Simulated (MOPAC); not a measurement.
# CH4AlBrOS (SMILES C[O][Al]([SH])[Br]) at AM1

Aim: the adiabatic ionisation energy of CH4AlBrOS at AM1, from 2 runs. 

Program for the calculation: MOPAC 23.2.5.

8 further runs of the same task are left out: 8 set aside as unsound or not needed.

### Step 1. The molecule

The species is CH4AlBrOS (9 atoms), meant as a singlet with charge 0. As SMILES, `C[O][Al]([SH])[Br]`. All atoms were displaced at random from a relaxed shape. The run starts from this shape.

Bond lengths: C1–O2 1.393 Å, O2–Al3 1.692 Å, Al3–S4 2.165 Å, Al3–Br5 2.246 Å, C1–H6 1.109 Å, C1–H7 1.101 Å, C1–H8 1.073 Å, S4–H9 1.358 Å. Some angles: C1–O2–Al3 135.5°, O2–Al3–S4 119.5°, O2–Al3–Br5 120.8°, S4–Al3–Br5 119.6°, O2–C1–H6 109.4°, O2–C1–H7 112.5°, O2–C1–H8 108.2°, Al3–S4–H9 91.4°, H6–C1–H7 108.0°, H6–C1–H8 108.6°.

### Step 2. A geometry optimisation at AM1

File calc.mop:

```
DISP PRECISE CYCLES=300 GRADIENTS EF GNORM=0.01 AM1 AUX(PRECISION=6) T=10M THREADS=1
CH4AlBrOS

C 0.338196 1 -1.577536 1 -0.234161 1
O -0.186232 1 -0.389936 1 0.269826 1
Al -0.020616 1 1.253792 1 -0.097385 1
S -1.092696 1 2.722684 1 1.078236 1
Br 1.379219 1 1.935091 1 -1.716008 1
H -0.488223 1 -2.217206 1 -0.604171 1
H 1.036150 1 -1.408302 1 -1.068628 1
H 0.835453 1 -2.091083 1 0.566257 1
H -1.696942 1 1.748339 1 1.806886 1
```

Started as:

```
$ mopac calc.mop
```

calc.out:

```text
MOPAC v23.2.5
AM1 CALCULATION RESULTS
[...]
 *  GNORM      - EXIT WHEN GRADIENT NORM DROPS BELOW 0.010
[...]
           Empirical Formula: C H4 O Al S Br  =     9 atoms
      MOLECULAR POINT GROUP   :   Cs
[...]
 CYCLE:     1 TIME:   0.008 TIME LEFT: 10.00M  GRAD.:    87.858 HEAT: -94.76569
[...]
 CYCLE:    88 TIME:   0.008 TIME LEFT:  9.99M  GRAD.:     0.071 HEAT: -102.9347
[...]
     SCF FIELD WAS ACHIEVED
[...]
                              SUM =       -102.93471 KCAL/MOL = FINAL HEAT OF FORMATION
          TOTAL ENERGY            =      -1103.94850 EV
          ELECTRONIC ENERGY       =      -2883.87237 EV
          CORE-CORE REPULSION     =       1779.92387 EV
          COSMO AREA              =        151.78 SQUARE ANGSTROMS
          COSMO VOLUME            =        145.80 CUBIC ANGSTROMS
          GRADIENT NORM           =          0.07100          =       0.02367 PER ATOM
          IONIZATION POTENTIAL    =          9.774148 EV
          HOMO LUMO ENERGIES (EV) =         -9.774 -1.596
          NO. OF FILLED LEVELS    =         15
          MOLECULAR WEIGHT        =        170.9875         POINT GROUP:  C1
[...]
                             CARTESIAN COORDINATES
   1    C        0.373428904    -1.438974239    -0.295401680
   2    O       -0.268565906    -0.397823793     0.384672897
   3   Al        0.021927556     1.218257076    -0.103862316
   4    S       -1.177004608     2.731114677     1.159116653
   5   Br        1.412153582     1.837781998    -1.770576644
   6    H       -0.414520173    -2.039748561    -0.822322726
   7    H        1.131285680    -1.080963322    -1.036350655
   8    H        0.877608691    -2.073914414     0.481281464
   9    H       -1.739395324     1.782203454     1.894789970
           Empirical Formula: C H4 O Al S Br  =     9 atoms
      MOLECULAR POINT GROUP   :   C1
[...]
              NET ATOMIC CHARGES AND DIPOLE CONTRIBUTIONS
  ATOM NO.   TYPE          CHARGE      No. of ELECS.   s-Pop       p-Pop
    1          C          -0.049958        4.0500     1.23452     2.81544
    2          O          -0.390245        6.3902     1.85202     4.53823
    3         Al           0.445855        2.5541     0.96405     1.59009
    4          S          -0.164872        6.1649     1.91678     4.24809
    5         Br          -0.143469        7.1435     1.96075     5.18272
    6          H           0.079214        0.9208     0.92079
    7          H           0.061613        0.9384     0.93839
    8          H           0.085341        0.9147     0.91466
    9          H           0.076519        0.9235     0.92348
 DIPOLE           X         Y         Z       TOTAL
 POINT-CHG.     0.317    -1.020    -0.296     1.109
 HYBRID        -0.295    -1.645     0.482     1.739
 SUM            0.022    -2.665     0.185     2.672
[...]
 * JOB ENDED NORMALLY *
[...]
```

Wall time 0.4 s (1 thread of Arm Neoverse N1, shared host).

Step by step:

```
step  energy from the first frame kept (eV)  largest force (eV/Å)
   0                                 0.0000                1.8502
   4                                -0.2524                1.7455
   8                                -0.3217                0.2347
  12                                -0.3371                0.1450
  16                                -0.3485                0.0877
  20                                -0.3525                0.0341
  24                                -0.3530                0.0266
  28                                -0.3538                0.0236
  32                                -0.3539                0.0075
  36                                -0.3540                0.0183
  40                                -0.3540                0.0015
  44                                -0.3540                0.0069
  48                                -0.3540                0.0016
  52                                -0.3541                0.0484
  56                                -0.3542                0.0071
  60                                -0.3542                0.0017
  64                                -0.3542                0.0017
  68                                -0.3542                0.0016
  72                                -0.3542                0.0016
  76                                -0.3542                0.0017
  80                                -0.3542                0.0018
  84                                -0.3542                0.0017
  87                                -0.3542                0.0017
```

After the run. Bond lengths: C1–O2 1.400 Å, O2–Al3 1.713 Å, Al3–S4 2.307 Å, Al3–Br5 2.257 Å, C1–H6 1.122 Å, C1–H7 1.119 Å, C1–H8 1.123 Å, S4–H9 1.326 Å. Some angles: C1–O2–Al3 119.0°, O2–Al3–S4 112.0°, O2–Al3–Br5 125.0°, S4–Al3–Br5 123.0°, O2–C1–H6 107.7°, O2–C1–H7 113.2°, O2–C1–H8 106.9°, Al3–S4–H9 93.1°, H6–C1–H7 109.6°, H6–C1–H8 109.7°.

### Step 3. The doublet cation: a structure relaxation at AM1

File mol.mop:

```
AM1 DISP DOUBLET GNORM=0.05 CHARGE=1 CYCLES=300 THREADS=1 AUX(PRECISION=6)
optimise of CH4AlBrOS

C 0.373429 1 -1.438974 1 -0.295402 1
O -0.268566 1 -0.397824 1 0.384673 1
Al 0.021928 1 1.218257 1 -0.103862 1
S -1.177005 1 2.731115 1 1.159117 1
Br 1.412154 1 1.837782 1 -1.770577 1
H -0.414520 1 -2.039749 1 -0.822323 1
H 1.131286 1 -1.080963 1 -1.036351 1
H 0.877609 1 -2.073914 1 0.481281 1
H -1.739395 1 1.782203 1 1.894790 1
```

Started as:

```
$ mopac mol.mop
```

mol.out:

```text
MOPAC v23.2.5
AM1 CALCULATION RESULTS
[...]
 *  GNORM      - EXIT WHEN GRADIENT NORM DROPS BELOW 0.050
[...]
           Empirical Formula: C H4 O Al S Br  =     9 atoms
      MOLECULAR POINT GROUP   :   C1
[...]
 CYCLE:     1 TIME:   0.008 TIME LEFT:  2.00D  GRAD.:    79.974 HEAT:  111.4988
[...]
 CYCLE:    48 TIME:   0.000 TIME LEFT:  2.00D  GRAD.:     0.047 HEAT:  106.5396
[...]
     SCF FIELD WAS ACHIEVED
[...]
                              SUM =        106.53953 KCAL/MOL = FINAL HEAT OF FORMATION
          TOTAL ENERGY            =      -1094.86483 EV
          ELECTRONIC ENERGY       =      -2863.15497 EV
          CORE-CORE REPULSION     =       1768.29014 EV
          COSMO AREA              =        153.90 SQUARE ANGSTROMS
          COSMO VOLUME            =        147.30 CUBIC ANGSTROMS
          GRADIENT NORM           =          0.04723          =       0.01574 PER ATOM
          IONIZATION POTENTIAL    =         15.343775 EV
          ALPHA SOMO LUMO (EV)    =        -15.420 -7.116
          BETA  SOMO LUMO (EV)    =        -15.344 -8.401
          NO. OF ALPHA ELECTRONS  =         15
          NO. OF BETA  ELECTRONS  =         14
          MOLECULAR WEIGHT        =        170.9875         POINT GROUP:  C1
[...]
                             CARTESIAN COORDINATES
   1    C        0.234841904    -1.543950521    -0.119085568
   2    O       -0.279950769    -0.330088989     0.383643686
   3   Al        0.170434549     1.160578613    -0.269187495
   4    S       -1.167646550     2.592051020     1.182043494
   5   Br        1.438563932     2.039944515    -1.825544245
   6    H       -0.632388436    -2.113316355    -0.547939829
   7    H        1.021127485    -1.387223762    -0.897300081
   8    H        0.662444184    -2.092654722     0.762918772
   9    H       -1.728729560     1.556009577     1.810665210
           Empirical Formula: C H4 O Al S Br  =     9 atoms
      MOLECULAR POINT GROUP   :   C1
[...]
              NET ATOMIC CHARGES AND DIPOLE CONTRIBUTIONS
  ATOM NO.   TYPE          CHARGE      No. of ELECS.   s-Pop       p-Pop
    1          C          -0.056659        4.0567     1.24401     2.81265
    2          O          -0.390237        6.3902     1.84944     4.54079
    3         Al           0.521151        2.4788     0.96591     1.51294
    4          S           0.498995        5.5010     1.92550     3.57551
    5         Br           0.030614        6.9694     1.96152     5.00786
    6          H           0.118413        0.8816     0.88159
    7          H           0.080970        0.9190     0.91903
    8          H           0.123956        0.8760     0.87604
    9          H           0.072797        0.9272     0.92720
 DIPOLE           X         Y         Z       TOTAL
 POINT-CHG.    -4.113     1.004     4.704     6.328
 HYBRID        -0.576    -1.592     0.731     1.844
 SUM           -4.689    -0.588     5.435     7.202
[...]
                    (S**2)  =    0.806859
[...]
 * JOB ENDED NORMALLY *
[...]
```

Run time: 0.26 s. Hardware: 1 thread of Arm Neoverse N1, shared host.

Step by step:

```
step  energy from the first frame kept (eV)  largest force (eV/Å)
   0                                 0.0000                2.7015
   2                                -0.1317                1.0797
   4                                -0.1511                0.4710
   6                                -0.1596                0.2959
   8                                -0.1723                0.3242
  10                                -0.1801                0.2083
  12                                -0.1961                0.1191
  14                                -0.2026                0.1108
  16                                -0.2061                0.0944
  18                                -0.2082                0.0667
  20                                -0.2096                0.0624
  22                                -0.2109                0.0467
  24                                -0.2118                0.0460
  26                                -0.2138                0.0537
  28                                -0.2147                0.0353
  30                                -0.2149                0.0274
  32                                -0.2147                0.0802
  34                                -0.2150                0.0125
  36                                -0.2150                0.0069
  38                                -0.2150                0.0031
  40                                -0.2150                0.0015
  42                                -0.2150                0.0024
  44                                -0.2151                0.0029
  46                                -0.2151                0.0015
  47                                -0.2151                0.0012
```

After the run. Bond lengths: C1–O2 1.411 Å, O2–Al3 1.689 Å, Al3–S4 2.438 Å, Al3–Br5 2.192 Å, C1–H6 1.123 Å, C1–H7 1.117 Å, C1–H8 1.123 Å, S4–H9 1.335 Å. Some angles: C1–O2–Al3 121.6°, O2–Al3–S4 98.2°, O2–Al3–Br5 141.5°, S4–Al3–Br5 120.3°, O2–C1–H6 106.9°, O2–C1–H7 112.6°, O2–C1–H8 106.2°, Al3–S4–H9 93.2°, H6–C1–H7 110.4°, H6–C1–H8 110.3°.

### Step 4. What came out

Level: AM1.

| quantity | value |
| --- | --- |
| run 1, AM1: total energy at the end | -40.56936 Eh |
| run 1, AM1: dipole moment | 2.67 D |
| run 1, AM1: HOMO energy | -9.77 eV |
| run 1, AM1: LUMO energy | -1.60 eV |
| run 1, AM1: HOMO–LUMO gap | 8.18 eV |
| run 1, AM1: heat of formation | -102.9 kcal/mol |
| doublet cation: total energy at the end | -40.23554 Eh |
| doublet cation: HOMO energy (over α and β) | -15.34 eV |
| doublet cation: LUMO energy (over α and β) | -8.40 eV |
| doublet cation: heat of formation | 106.5 kcal/mol |
| doublet cation: ⟨S²⟩ | 0.807 |
| adiabatic ionisation energy (to the doublet cation, no zero-point term) | 9.084 eV |

What this shows: The adiabatic ionisation energy (to the doublet cation, no zero-point term) is 9.08 eV (876 kJ/mol). The optimisation (run 1, AM1) took 87 steps and changed the energy by -0.354 eV. The optimisation (doublet cation) took 47 steps and changed the energy by -0.215 eV.
